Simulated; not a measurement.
# CCl2F2: one candidate structure, part 2 of 4

Aim: relax CCl2F2 from this start, Mn2ZnAs2 type (P-3m1, No. 164), and see where it ends.

DFT PBE, scalar-relativistic, plane waves, PAW.

### 3 A loose first relaxation (candidate A)

input.yaml reads:

```yaml
crystal:
  lattice:
    - [4.268622009, 0.0, 0.0]
    - [-2.1343110045, 3.6967350989, 0.0]
    - [0.0, 0.0, 6.8439566484]
  atoms:
    - { symbol: C, position: [0.0, 0.0, 0.0] }
    - { symbol: Cl, position: [0.3333333333, 0.6666666667, 0.36944] }
    - { symbol: Cl, position: [0.6666666667, 0.3333333333, 0.63056] }
    - { symbol: F, position: [0.3333333333, 0.6666666667, 0.76793] }
    - { symbol: F, position: [0.6666666667, 0.3333333333, 0.23207] }
basis:
  ecutwfc: 420
kpoints:
  mp_grid: { grid: [6, 6, 4] }
hamiltonian:
  xc: pbe
scf:
  occupations: { method: gaussian, width: 0.1 }
  lower_state_search: "off"
output:
  forces: true
  stress: true
  eigenvalues: true
relax:
  adjacent_minimum: "off"
  f_tol: 0.04
  max_steps: 70
  cell: { stress_tol: 0.4 }
```

Launch:

```console
$ dft run input.yaml --threads 1 --pin off --max-ram 2560MiB --backend cpu --events-out ev --progress --plain --runs-dir out
```

Standard output:

```text
Warning: RAYON_NUM_THREADS=1 ignored (pool sized by the plan → 1); use --threads N
Engine: dft, aarch64-unknown-linux-gnu
Pseudopotentials: kind: paw
Pseudopotential: C, paw, valence charge 4, recommended cutoff 420 eV (normal), C.paw
Pseudopotential: Cl, paw, valence charge 7, recommended cutoff 420 eV (normal), Cl.paw
Pseudopotential: F, paw, valence charge 7, recommended cutoff 420 eV (normal), F.paw
Functional definition: PBE
  parameter kappa = 0.804
  parameter beta = 0.06672455060314922
  exchange = pbe_x(kappa = kappa, mu = beta*pi^2/3)
  correlation = pbe_c(beta = beta)
Crystal: 5 atoms, lattice volume = 107.997 Å³
Basis set: ecut = 420 eV, 2069 PW (Γ), exchange–correlation on 60×60×96 points (8 copies of the dense FFT grid, shifted against one another)
Bands: 21, of which v1, the nominal top of the filled ones, is band 16 counted from 1 (15 counted from 0)
Symmetry: 12 space group operations
Space group: P-3m1 (ITA 164), of the structure as read, at distance tolerance 4.8e-5 Å
k-points: 24 of 144
Non-local potential: C, projectors of the file, l = 0: 2, l = 1: 2, l = 2: 1
Non-local potential: Cl, projectors of the file, l = 0: 2, l = 1: 2, l = 2: 2
Non-local potential: F, projectors of the file, l = 0: 2, l = 1: 2, l = 2: 1
PAW form: soft (Blöchl's): semilocal exchange-correlation on the pseudo side does not see the compensation charge
PAW one-centre angular grid: C, 110 points (default); XC on 64 Gauss nodes
PAW one-centre angular grid: Cl, 110 points (default); XC on 64 Gauss nodes
PAW one-centre angular grid: F, 110 points (default); XC on 64 Gauss nodes
Initial density: superposition of atomic densities (neutral atoms: chi_scale 0, normalization atom), corrected by the library's trained network
Initial wavefunctions: pseudopotential atomic-orbital guess
Functional: x = pbe(κ = 0.804, μ = 0.2195149727645171), c = pbe(β = 0.06672455060314922)
SCF iter   1: F=—  HF=-4011.989399 eV  |F-HF|=—  |Δ(HF+E_count)|=         —  Δρ=2.06e-2  dr2=1.48e0  ethr=1.77e-3  ⟨swp⟩=6.5  Hψ=2323  notcnv=0
preconditioner: auto → LDOS  [metal: Δε(μ)=0.011 eV  Ē_g=8.159 eV  σ=0.100 eV  W_gap=0.06  n_scr=22 (ndim 8)  ℏωp=20.2 eV  f_vac=0.078  D(μ)=9.95/eV (n_scr^D=134)  β→1.0]
SCF iter   2: F=—  HF=-4012.114877 eV  |F-HF|=—  |Δ(HF+E_count)|=   1.25e-1  Δρ=6.24e-2  dr2=1.01e1  ethr=1.77e-3  ⟨swp⟩=2.0  Hψ=786  notcnv=0  recentre
SCF iter   3: F=—  HF=-4011.929406 eV  |F-HF|=—  |Δ(HF+E_count)|=   1.85e-1  Δρ=1.23e-2  dr2=4.89e-1  ethr=1.77e-3  ⟨swp⟩=2.0  Hψ=580  notcnv=0  defer=3
SCF iter   4: F=—  HF=-4011.909371 eV  |F-HF|=—  |Δ(HF+E_count)|=   2.00e-2  Δρ=7.61e-3  dr2=8.18e-2  ethr=1.53e-3  ⟨swp⟩=1.0  Hψ=544  notcnv=0
SCF iter   5: F=—  HF=-4011.941248 eV  |F-HF|=—  |Δ(HF+E_count)|=   3.19e-2  Δρ=2.36e-2  dr2=1.68e0  ethr=2.56e-4  ⟨swp⟩=1.0  Hψ=512  notcnv=0  recentre
SCF iter   6: F=—  HF=-4011.907684 eV  |F-HF|=—  |Δ(HF+E_count)|=   3.36e-2  Δρ=6.00e-3  dr2=1.26e-1  ethr=2.56e-4  ⟨swp⟩=1.0  Hψ=601  notcnv=0
SCF iter   7: F=—  HF=-4011.902647 eV  |F-HF|=—  |Δ(HF+E_count)|=   5.04e-3  Δρ=7.58e-4  dr2=1.28e-3  ethr=2.56e-4  ⟨swp⟩=1.0  Hψ=552  notcnv=0
SCF iter   8: F=—  HF=-4011.902632 eV  |F-HF|=—  |Δ(HF+E_count)|=   1.57e-5  Δρ=3.91e-4  dr2=4.07e-4  ethr=4.00e-6  ⟨swp⟩=1.0  Hψ=512  notcnv=0
SCF iter   9: F=—  HF=-4011.902674 eV  |F-HF|=—  |Δ(HF+E_count)|=   4.26e-5  Δρ=7.25e-4  dr2=1.59e-3  ethr=1.27e-6  ⟨swp⟩=1.0  Hψ=504  notcnv=0  recentre
SCF iter  10: F=—  HF=-4011.902623 eV  |F-HF|=—  |Δ(HF+E_count)|=   5.09e-5  Δρ=1.65e-4  dr2=8.06e-5  ethr=1.27e-6  ⟨swp⟩=1.0  Hψ=504  notcnv=0
SCF iter  11: F=—  HF=-4011.902558 eV  |F-HF|=—  |Δ(HF+E_count)|=   6.49e-5  Δρ=1.09e-5  dr2=2.85e-7  ethr=2.52e-7  ⟨swp⟩=1.0  Hψ=504  notcnv=0
SCF iter  12: F=-4011.902558 eV  HF=-4011.902559 eV  |F-HF|=6.02e-8  |Δ(HF+E_count)|=   1.90e-8  Δρ=5.06e-6  dr2=6.84e-8  ethr=3.13e-10  ⟨swp⟩=4.0  Hψ=1628  notcnv=0
SCF 1 converged in 12 iterations: F = -4011.902558 eV  dr2 = 6.84e-8
relax step   1: F+E_penalty+E_count = -4011.90255845 eV  Δ(F+E_penalty+E_count) = +0.000e0 eV  max|allowed force component| = 1.268e0 eV/Å  Δτ_max = 0.0000 Å  P = -5.827 GPa  Ω = 107.997 Å³  (12 SCF iters, dr2 threshold 1.00e-7 eV, accepted)
[... from here on, the SCF cycles and remarks between the steps are left out ...]
relax step   2: F+E_penalty+E_count = -4012.73164946 eV  Δ(F+E_penalty+E_count) = -8.291e-1 eV  max|allowed force component| = 1.268e0 eV/Å  Δτ_max = 0.1950 Å  P = -6.513 GPa  Ω = 99.816 Å³  energy of the carried Pulay correction = +1.475e-2 eV  (10 SCF iters, dr2 threshold 5.00e-7 eV, accepted)
relax step   3: F+E_penalty+E_count = -4013.55422907 eV  Δ(F+E_penalty+E_count) = -8.226e-1 eV  max|allowed force component| = 1.159e0 eV/Å  Δτ_max = 0.1950 Å  P = -6.627 GPa  Ω = 91.823 Å³  energy of the carried Pulay correction = +3.032e-2 eV  (9 SCF iters, dr2 threshold 5.00e-7 eV, accepted)
relax step   4: F+E_penalty+E_count = -4014.39696296 eV  Δ(F+E_penalty+E_count) = -8.427e-1 eV  max|allowed force component| = 1.024e0 eV/Å  Δτ_max = 0.1949 Å  P = -5.134 GPa  Ω = 82.778 Å³  energy of the carried Pulay correction = +4.953e-2 eV  (9 SCF iters, dr2 threshold 5.00e-7 eV, accepted)
relax step   5: F+E_penalty+E_count = -4015.08006721 eV  Δ(F+E_penalty+E_count) = -6.831e-1 eV  max|allowed force component| = 5.837e-1 eV/Å  Δτ_max = 0.1949 Å  P = -2.476 GPa  Ω = 76.191 Å³  energy of the carried Pulay correction = +6.471e-2 eV  (8 SCF iters, dr2 threshold 5.00e-7 eV, accepted)
relax step   6: F+E_penalty+E_count = -4015.50438112 eV  Δ(F+E_penalty+E_count) = -4.243e-1 eV  max|allowed force component| = 2.624e-1 eV/Å  Δτ_max = 0.1657 Å  P = +2.825 GPa  Ω = 71.145 Å³  energy of the carried Pulay correction = +7.710e-2 eV  (8 SCF iters, dr2 threshold 5.00e-7 eV, accepted)
relax step   7: F+E_penalty+E_count = -4015.71788305 eV  Δ(F+E_penalty+E_count) = -2.135e-1 eV  max|allowed force component| = 2.734e-1 eV/Å  Δτ_max = 0.0403 Å  P = +2.217 GPa  Ω = 72.623 Å³  energy of the carried Pulay correction = +7.340e-2 eV  (6 SCF iters, dr2 threshold 5.00e-7 eV, accepted)
relax step   8: F+E_penalty+E_count = -4015.95547393 eV  Δ(F+E_penalty+E_count) = -2.376e-1 eV  max|allowed force component| = 9.506e-2 eV/Å  Δτ_max = 0.0512 Å  P = +1.319 GPa  Ω = 72.742 Å³  energy of the carried Pulay correction = +7.310e-2 eV  (7 SCF iters, dr2 threshold 5.00e-7 eV, accepted)
relax step   9: F+E_penalty+E_count = -4016.16593714 eV  Δ(F+E_penalty+E_count) = -2.105e-1 eV  max|allowed force component| = 9.243e-2 eV/Å  Δτ_max = 0.0177 Å  P = +1.537 GPa  Ω = 72.407 Å³  energy of the carried Pulay correction = +7.393e-2 eV  (7 SCF iters, dr2 threshold 5.00e-7 eV, accepted)
relax step  10: F+E_penalty+E_count = -4016.31295331 eV  Δ(F+E_penalty+E_count) = -1.470e-1 eV  max|allowed force component| = 1.064e-1 eV/Å  Δτ_max = 0.0258 Å  P = +0.785 GPa  Ω = 72.028 Å³  energy of the carried Pulay correction = +7.488e-2 eV  (7 SCF iters, dr2 threshold 5.00e-7 eV, accepted)
relax step  11: F+E_penalty+E_count = -4016.35957314 eV  Δ(F+E_penalty+E_count) = -4.662e-2 eV  max|allowed force component| = 1.906e-2 eV/Å  Δτ_max = 0.0237 Å  P = -0.605 GPa  Ω = 72.629 Å³  energy of the carried Pulay correction = +7.338e-2 eV  (6 SCF iters, dr2 threshold 5.00e-7 eV, accepted)
relax step  12: F+E_penalty+E_count = -4016.36226996 eV  Δ(F+E_penalty+E_count) = -2.697e-3 eV  max|allowed force component| = 5.311e-3 eV/Å  Δτ_max = 0.0039 Å  P = -0.013 GPa  Ω = 72.042 Å³  energy of the carried Pulay correction = +7.484e-2 eV  (6 SCF iters, dr2 threshold 5.00e-7 eV, accepted)
relax step  13: F+E_penalty+E_count = -4016.57354232 eV  Δ(F+E_penalty+E_count) = -2.113e-1 eV  max|allowed force component| = 1.124e-2 eV/Å  Δτ_max = 0.0000 Å  P = +2.602 GPa  Ω = 72.042 Å³  stress off target by 7.88e0 GPa  SCF on the basis re-selected at this cell (its energy is not comparable with the rows above)  (7 SCF iters)
relax step  14: F+E_penalty+E_count = -4016.68714151 eV  Δ(F+E_penalty+E_count) = -1.136e-1 eV  max|allowed force component| = 5.987e-2 eV/Å  Δτ_max = 0.0175 Å  P = +1.958 GPa  Ω = 73.120 Å³  energy of the carried Pulay correction = -3.333e-3 eV  (6 SCF iters, dr2 threshold 5.00e-7 eV, accepted)
relax step  15: F+E_penalty+E_count = -4016.75096342 eV  Δ(F+E_penalty+E_count) = -6.382e-2 eV  max|allowed force component| = 3.401e-2 eV/Å  Δτ_max = 0.0215 Å  P = +0.792 GPa  Ω = 75.470 Å³  energy of the carried Pulay correction = -9.310e-3 eV  (7 SCF iters, dr2 threshold 5.00e-7 eV, accepted)
relax step  16: F+E_penalty+E_count = -4016.77141380 eV  Δ(F+E_penalty+E_count) = -2.045e-2 eV  max|allowed force component| = 1.793e-1 eV/Å  Δτ_max = 0.0142 Å  P = +0.123 GPa  Ω = 76.853 Å³  energy of the carried Pulay correction = -1.312e-2 eV  (6 SCF iters, dr2 threshold 5.00e-7 eV, accepted)
relax step  17: F+E_penalty+E_count = -4016.79190475 eV  Δ(F+E_penalty+E_count) = -2.049e-2 eV  max|allowed force component| = 1.937e-1 eV/Å  Δτ_max = 0.0370 Å  P = -0.580 GPa  Ω = 77.157 Å³  energy of the carried Pulay correction = -1.419e-2 eV  (7 SCF iters, dr2 threshold 5.00e-7 eV, accepted)
relax step  18: F+E_penalty+E_count = -4016.85296566 eV  Δ(F+E_penalty+E_count) = -6.106e-2 eV  max|allowed force component| = 6.432e-1 eV/Å  Δτ_max = 0.0174 Å  P = -0.604 GPa  Ω = 76.241 Å³  energy of the carried Pulay correction = -1.285e-2 eV  (7 SCF iters, dr2 threshold 5.00e-7 eV, accepted)
relax step  19: F+E_penalty+E_count = -4017.02928845 eV  Δ(F+E_penalty+E_count) = -1.763e-1 eV  max|allowed force component| = 6.155e-1 eV/Å  Δτ_max = 0.0700 Å  P = -1.314 GPa  Ω = 74.988 Å³  energy of the carried Pulay correction = -1.125e-2 eV  (7 SCF iters, dr2 threshold 5.00e-7 eV, accepted)
relax step  20: F+E_penalty+E_count = -4017.13074918 eV  Δ(F+E_penalty+E_count) = -1.015e-1 eV  max|allowed force component| = 3.030e-1 eV/Å  Δτ_max = 0.1917 Å  P = +1.321 GPa  Ω = 71.962 Å³  energy of the carried Pulay correction = -5.159e-3 eV  (7 SCF iters, dr2 threshold 5.00e-7 eV, accepted)
relax step  21: F+E_penalty+E_count = -4017.15778474 eV  Δ(F+E_penalty+E_count) = -2.704e-2 eV  max|allowed force component| = 6.467e-2 eV/Å  Δτ_max = 0.0647 Å  P = -0.951 GPa  Ω = 74.093 Å³  energy of the carried Pulay correction = -1.012e-2 eV  (7 SCF iters, dr2 threshold 5.00e-7 eV, accepted)
relax step  22: F+E_penalty+E_count = -4017.16194734 eV  Δ(F+E_penalty+E_count) = -4.163e-3 eV  max|allowed force component| = 5.039e-2 eV/Å  Δτ_max = 0.0240 Å  P = +1.514 GPa  Ω = 71.439 Å³  energy of the carried Pulay correction = -3.555e-3 eV  (6 SCF iters, dr2 threshold 5.00e-7 eV, rejected (line search))
relax step  23: F+E_penalty+E_count = -4017.16667864 eV  Δ(F+E_penalty+E_count) = -8.894e-3 eV  max|allowed force component| = 7.019e-2 eV/Å  Δτ_max = 0.0141 Å  P = -0.543 GPa  Ω = 73.368 Å³  energy of the carried Pulay correction = -8.180e-3 eV  (8 SCF iters, accepted)
relax step  24: F+E_penalty+E_count = -4017.16848052 eV  Δ(F+E_penalty+E_count) = -1.802e-3 eV  max|allowed force component| = 1.204e-2 eV/Å  Δτ_max = 0.0026 Å  P = +0.054 GPa  Ω = 72.962 Å³  energy of the carried Pulay correction = -7.283e-3 eV  (6 SCF iters, dr2 threshold 5.00e-7 eV, accepted)
relax step  25: F+E_penalty+E_count = -4017.37167124 eV  Δ(F+E_penalty+E_count) = -2.032e-1 eV  max|allowed force component| = 3.266e-3 eV/Å  Δτ_max = 0.0000 Å  P = +2.892 GPa  Ω = 72.962 Å³  stress off target by 7.57e0 GPa  SCF on the basis re-selected at this cell (its energy is not comparable with the rows above)  (7 SCF iters)
relax step  26: F+E_penalty+E_count = -4017.44281253 eV  Δ(F+E_penalty+E_count) = -7.114e-2 eV  max|allowed force component| = 1.326e-2 eV/Å  Δτ_max = 0.0101 Å  P = +2.203 GPa  Ω = 74.365 Å³  energy of the carried Pulay correction = -3.133e-3 eV  (6 SCF iters, dr2 threshold 5.00e-7 eV, accepted)
relax step  27: F+E_penalty+E_count = -4017.50660270 eV  Δ(F+E_penalty+E_count) = -6.379e-2 eV  max|allowed force component| = 1.990e-2 eV/Å  Δτ_max = 0.0154 Å  P = +1.240 GPa  Ω = 76.462 Å³  energy of the carried Pulay correction = -7.651e-3 eV  (6 SCF iters, dr2 threshold 5.00e-7 eV, accepted)
relax step  28: F+E_penalty+E_count = -4017.54008581 eV  Δ(F+E_penalty+E_count) = -3.348e-2 eV  max|allowed force component| = 1.206e-2 eV/Å  Δτ_max = 0.0163 Å  P = +0.625 GPa  Ω = 78.353 Å³  energy of the carried Pulay correction = -1.169e-2 eV  (7 SCF iters, dr2 threshold 5.00e-7 eV, accepted)
relax step  29: F+E_penalty+E_count = -4017.54488842 eV  Δ(F+E_penalty+E_count) = -4.803e-3 eV  max|allowed force component| = 4.549e-3 eV/Å  Δτ_max = 0.0129 Å  P = -0.168 GPa  Ω = 80.191 Å³  energy of the carried Pulay correction = -1.548e-2 eV  (6 SCF iters, dr2 threshold 5.00e-7 eV, accepted)
relax step  30: F+E_penalty+E_count = -4017.61053005 eV  Δ(F+E_penalty+E_count) = -6.564e-2 eV  max|allowed force component| = 1.728e-2 eV/Å  Δτ_max = 0.0000 Å  P = +0.993 GPa  Ω = 80.191 Å³  stress off target by 2.28e0 GPa  SCF on the basis re-selected at this cell (its energy is not comparable with the rows above)  (6 SCF iters)
relax step  31: F+E_penalty+E_count = -4017.63276075 eV  Δ(F+E_penalty+E_count) = -2.223e-2 eV  max|allowed force component| = 4.534e-3 eV/Å  Δτ_max = 0.0176 Å  P = +0.630 GPa  Ω = 82.555 Å³  energy of the carried Pulay correction = -5.369e-3 eV  (6 SCF iters, dr2 threshold 5.00e-7 eV, accepted)
relax step  32: F+E_penalty+E_count = -4017.63542755 eV  Δ(F+E_penalty+E_count) = -2.667e-3 eV  max|allowed force component| = 3.988e-2 eV/Å  Δτ_max = 0.0598 Å  P = +0.225 GPa  Ω = 85.098 Å³  energy of the carried Pulay correction = -1.281e-2 eV  (6 SCF iters, dr2 threshold 5.00e-7 eV, accepted)
relax step  33: F+E_penalty+E_count = -4017.63480535 eV  Δ(F+E_penalty+E_count) = +6.222e-4 eV  max|allowed force component| = 3.193e-2 eV/Å  Δτ_max = 0.0575 Å  P = -0.165 GPa  Ω = 86.730 Å³  energy of the carried Pulay correction = -1.874e-2 eV  (7 SCF iters, dr2 threshold 5.00e-7 eV, accepted)
relax step  34: F+E_penalty+E_count = -4017.66885105 eV  Δ(F+E_penalty+E_count) = -3.405e-2 eV  max|allowed force component| = 4.031e-2 eV/Å  Δτ_max = 0.0000 Å  P = +0.138 GPa  Ω = 86.730 Å³  stress off target by 6.42e-1 GPa  SCF on the basis re-selected at this cell (its energy is not comparable with the rows above)  (6 SCF iters)
relax step  35: F+E_penalty+E_count = -4017.67254057 eV  Δ(F+E_penalty+E_count) = -3.690e-3 eV  max|allowed force component| = 1.363e-2 eV/Å  Δτ_max = 0.0182 Å  P = +0.120 GPa  Ω = 89.119 Å³  energy of the carried Pulay correction = -5.070e-3 eV  (6 SCF iters, dr2 threshold 5.00e-7 eV, accepted)
relax step  36: F+E_penalty+E_count = -4017.67018097 eV  Δ(F+E_penalty+E_count) = +2.360e-3 eV  max|allowed force component| = 9.916e-3 eV/Å  Δτ_max = 0.0093 Å  P = +0.039 GPa  Ω = 90.715 Å³  energy of the carried Pulay correction = -9.218e-3 eV  (8 SCF iters, accepted)
relax step  37: F+E_penalty+E_count = -4017.68399669 eV  Δ(F+E_penalty+E_count) = -1.382e-2 eV  max|allowed force component| = 1.297e-2 eV/Å  Δτ_max = 0.0000 Å  P = +0.154 GPa  Ω = 90.715 Å³  stress off target by 3.11e-1 GPa  SCF on the basis re-selected at this cell (its energy is not comparable with the rows above)  (7 SCF iters)
basis re-selected at this cell: Δ(F+E_penalty+E_count) = -1.382e-2 eV, ΔP = +0.115 GPa vs the last step (what re-selecting the basis moved, of the pressure what is left beyond the Pulay correction that the steps carried, after the strain that the cell walked since its last selection, with what the two solves' SCF thresholds leave and, on support functions, any second-order correction that the steps lacked; it is no measure of the basis error at this ecutwfc). This SCF's stress stands 3.11e-1 GPa from its target on what of the cell is left free (relax.cell.stress_tol is 4.00e-1 GPa) and its largest allowed force component is 1.30e-2 eV/Å (relax.f_tol is 4.00e-2 eV/Å): within both
SCF converged after 7 iterations
Free energy (F): -4017.683997 eV
Harris-Foulkes:  -4017.683997 eV  (|F-HF|=5.23e-11)
Internal energy: -4017.663555 eV  (E = F + TS)
E sigma→0 (E₀):  -4017.673776 eV
Entropy (-TS):   -0.020442 eV (-4.088 meV/atom)
Fermi energy:    1.039326 eV
--- Per-component energies (eV) ---
  E_band       = -201.904753
  E_kinetic    = 791.292805
  E_local      = -3133.014478  (includes V_loc(G=0)·N_el)
  E_nonlocal   = 234.892243
  E_hartree    = 1262.886766
  E_xc         = -413.164123
  E_vxc        = -496.401289  (∫ρ·V_xc dr)
  E_paw        = -1812.245562  (= ΣΔE_a)
  E_vpaw       = -124.451295  (= ΣTr[D̂ρ^β])
  E_aug_tail   = 0.004210  (compensation charges beyond the density's cutoff)
  E_ewald      = -948.315417
  E_smearing   = -0.020442  (= −TS)
  E_closure    = 0.000000  (closes the sum)
  Σ components = -4017.683997   (vs F -4017.683997, Δ=0.00e0)
--- Forces (eV/Å), atoms counted from 1 ---
  atom   1  C      0.00000000     0.00000000     0.00000000
  atom   2  Cl     0.00000000     0.00000000    -0.00086417
  atom   3  Cl    -0.00000000    -0.00000000     0.00086417
  atom   4  F     -0.00000000    -0.00000000     0.01296569
  atom   5  F      0.00000000     0.00000000    -0.01296569
  max |Σ_I F_I| component: 4.77e-18 eV/Å
--- Stress (GPa, compression-positive) ---
        0.075408       0.000000       0.000000
       -0.000000       0.075408       0.000000
        0.000000       0.000000       0.311389
  P = ⅓ Tr σ = 0.1541 GPa (1.541 kbar)
--- Band table (eV; the first three rows and the last of 24) ---
  k-point 0: bands = ["-22.7444", "-21.8299", "-14.3378", "-14.2967", "-8.5778", "-2.7036", "-2.6900", "-2.6900", "-2.4107", "-2.4107", "-1.9626", "-1.3690", "-0.8762", "1.9591", "2.5695", "2.5695", "2.5758", "2.5758", "3.6952", "3.6952", "8.2691"]
  k-point 1: bands = ["-22.7444", "-21.8299", "-14.3378", "-14.2967", "-8.5778", "-2.7132", "-2.6901", "-2.6901", "-2.4108", "-2.4108", "-1.9113", "-1.4426", "-0.8431", "1.9576", "2.5695", "2.5695", "2.5758", "2.5758", "3.6951", "3.6951", "8.2942"]
  k-point 2: bands = ["-22.7444", "-21.8299", "-14.3377", "-14.2968", "-8.5778", "-2.7225", "-2.6900", "-2.6900", "-2.4108", "-2.4108", "-1.8443", "-1.5274", "-0.8149", "1.9557", "2.5695", "2.5695", "2.5758", "2.5758", "3.6948", "3.6948", "8.3211"]
  k-point 23: bands = ["-21.6151", "-21.6151", "-11.8847", "-11.8847", "-9.1539", "-5.2853", "-5.2853", "-4.6556", "-2.5909", "-2.5909", "-2.3202", "-2.2871", "-2.2871", "-2.2723", "0.1215", "0.4743", "0.4743", "4.0556", "4.0556", "4.4956", "11.4972"]
--- Relaxed structure (32 steps of the walk, 31 accepted, 5 SCFs on fresh bases) ---
  F+E_penalty+E_count = -4017.68399669 eV   max|allowed force component| = 1.297e-2 eV/Å   (the final SCF, on the basis selected at the relaxed cell)
  cell:  # Å, volume = 90.7154 Å³
    - [2.8338654605903844, 1.676596630465234e-32, 1.7999645826917692e-16]
    - [-1.4169327302951922, 2.454199479778562, -8.999822913458847e-17]
    - [2.8859148331015374e-16, 8.857135467882849e-33, 13.043428515045179]
  atoms:
    - { symbol: C, position: [3.5263585251516824e-34, -3.0976681191834713e-34, 4.942624496234344e-19] }
    - { symbol: Cl, position: [0.33333333333333326, 0.6666666666666665, 0.3486110590933415] }
    - { symbol: Cl, position: [0.6666666666666666, 0.33333333333333326, 0.6513889409066581] }
    - { symbol: F, position: [0.33333333333333326, 0.6666666666666665, 0.9171926079170792] }
    - { symbol: F, position: [0.6666666666666666, 0.33333333333333326, 0.08280739208292079] }
```

Run time: 1.7 min. Hardware: 1 thread of Arm Neoverse V2, shared host; peak memory 0.37 GiB.

Step by step:

| step | E - E(step 1) (eV/cell) | largest force component (eV/Å) | pressure (GPa) | volume (Å³) |
| --- | --- | --- | --- | --- |
| 1 | 0.0000 | 1.2685 | -5.83 | 108.00 |
| 2 | -0.8291 | 1.2683 | -6.51 | 99.82 |
| 3 | -1.6517 | 1.1594 | -6.63 | 91.82 |
| 4 | -2.4944 | 1.0239 | -5.13 | 82.78 |
| 5 | -3.1775 | 0.5837 | -2.48 | 76.19 |
| 6 | -3.6018 | 0.2624 | 2.83 | 71.14 |
| 7 | -3.8153 | 0.2734 | 2.22 | 72.62 |
| 8 | -4.0529 | 0.0951 | 1.32 | 72.74 |
| 9 | -4.2634 | 0.0924 | 1.54 | 72.41 |
| 10 | -4.4104 | 0.1064 | 0.79 | 72.03 |
| 11 | -4.4570 | 0.0191 | -0.61 | 72.63 |
| 12 | -4.4597 | 0.0053 | -0.01 | 72.04 |
| 13 | -4.6710 | 0.0112 | 2.60 | 72.04 |
| 14 | -4.7846 | 0.0599 | 1.96 | 73.12 |
| 15 | -4.8484 | 0.0340 | 0.79 | 75.47 |
| 16 | -4.8689 | 0.1793 | 0.12 | 76.85 |
| 17 | -4.8893 | 0.1937 | -0.58 | 77.16 |
| 18 | -4.9504 | 0.6432 | -0.60 | 76.24 |
| 19 | -5.1267 | 0.6155 | -1.31 | 74.99 |
| 20 | -5.2282 | 0.3030 | 1.32 | 71.96 |
| 21 | -5.2552 | 0.0647 | -0.95 | 74.09 |
| 22 | -5.2594 | 0.0504 | 1.51 | 71.44 |
| 23 | -5.2641 | 0.0702 | -0.54 | 73.37 |
| 24 | -5.2659 | 0.0120 | 0.05 | 72.96 |
| 25 | -5.4691 | 0.0033 | 2.89 | 72.96 |
| 26 | -5.5403 | 0.0133 | 2.20 | 74.36 |
| 27 | -5.6040 | 0.0199 | 1.24 | 76.46 |
| 28 | -5.6375 | 0.0121 | 0.62 | 78.35 |
| 29 | -5.6423 | 0.0045 | -0.17 | 80.19 |
| 30 | -5.7080 | 0.0173 | 0.99 | 80.19 |
| 31 | -5.7302 | 0.0045 | 0.63 | 82.55 |
| 32 | -5.7329 | 0.0399 | 0.22 | 85.10 |
| 33 | -5.7322 | 0.0319 | -0.17 | 86.73 |
| 34 | -5.7663 | 0.0403 | 0.14 | 86.73 |
| 35 | -5.7700 | 0.0136 | 0.12 | 89.12 |
| 36 | -5.7676 | 0.0099 | 0.04 | 90.72 |
| 37 | -5.7814 | 0.0130 | 0.15 | 90.72 |

Step 1 is the start. Steps 13, 25, 30, 34, 37 each repeat the geometry before them on a plane-wave basis chosen anew, so the energy can jump there without any move. Step 22 was tried and not accepted. The walk judges its steps with a correction for the finite basis (Pulay term) that this column leaves out, so accepted steps can climb here and lower ones be refused.

|  | before | after | change |
| --- | --- | --- | --- |
| a (Å) | 4.269 | 2.834 | -33.6 % |
| b (Å) | 4.269 | 2.834 | -33.6 % |
| c (Å) | 6.844 | 13.043 | +90.6 % |
| volume (Å³/atom) | 21.60 | 18.14 | -16.0 % |
| shortest distance (Å) | 2.638 | 1.960 | -25.7 % |
| space group (0.01 Å) | P-3m1 | P-3m1 | same |

Forces and stress were held to the start's 12 operations: a distortion of lower symmetry was not tested.

[end of part 2 of 4]
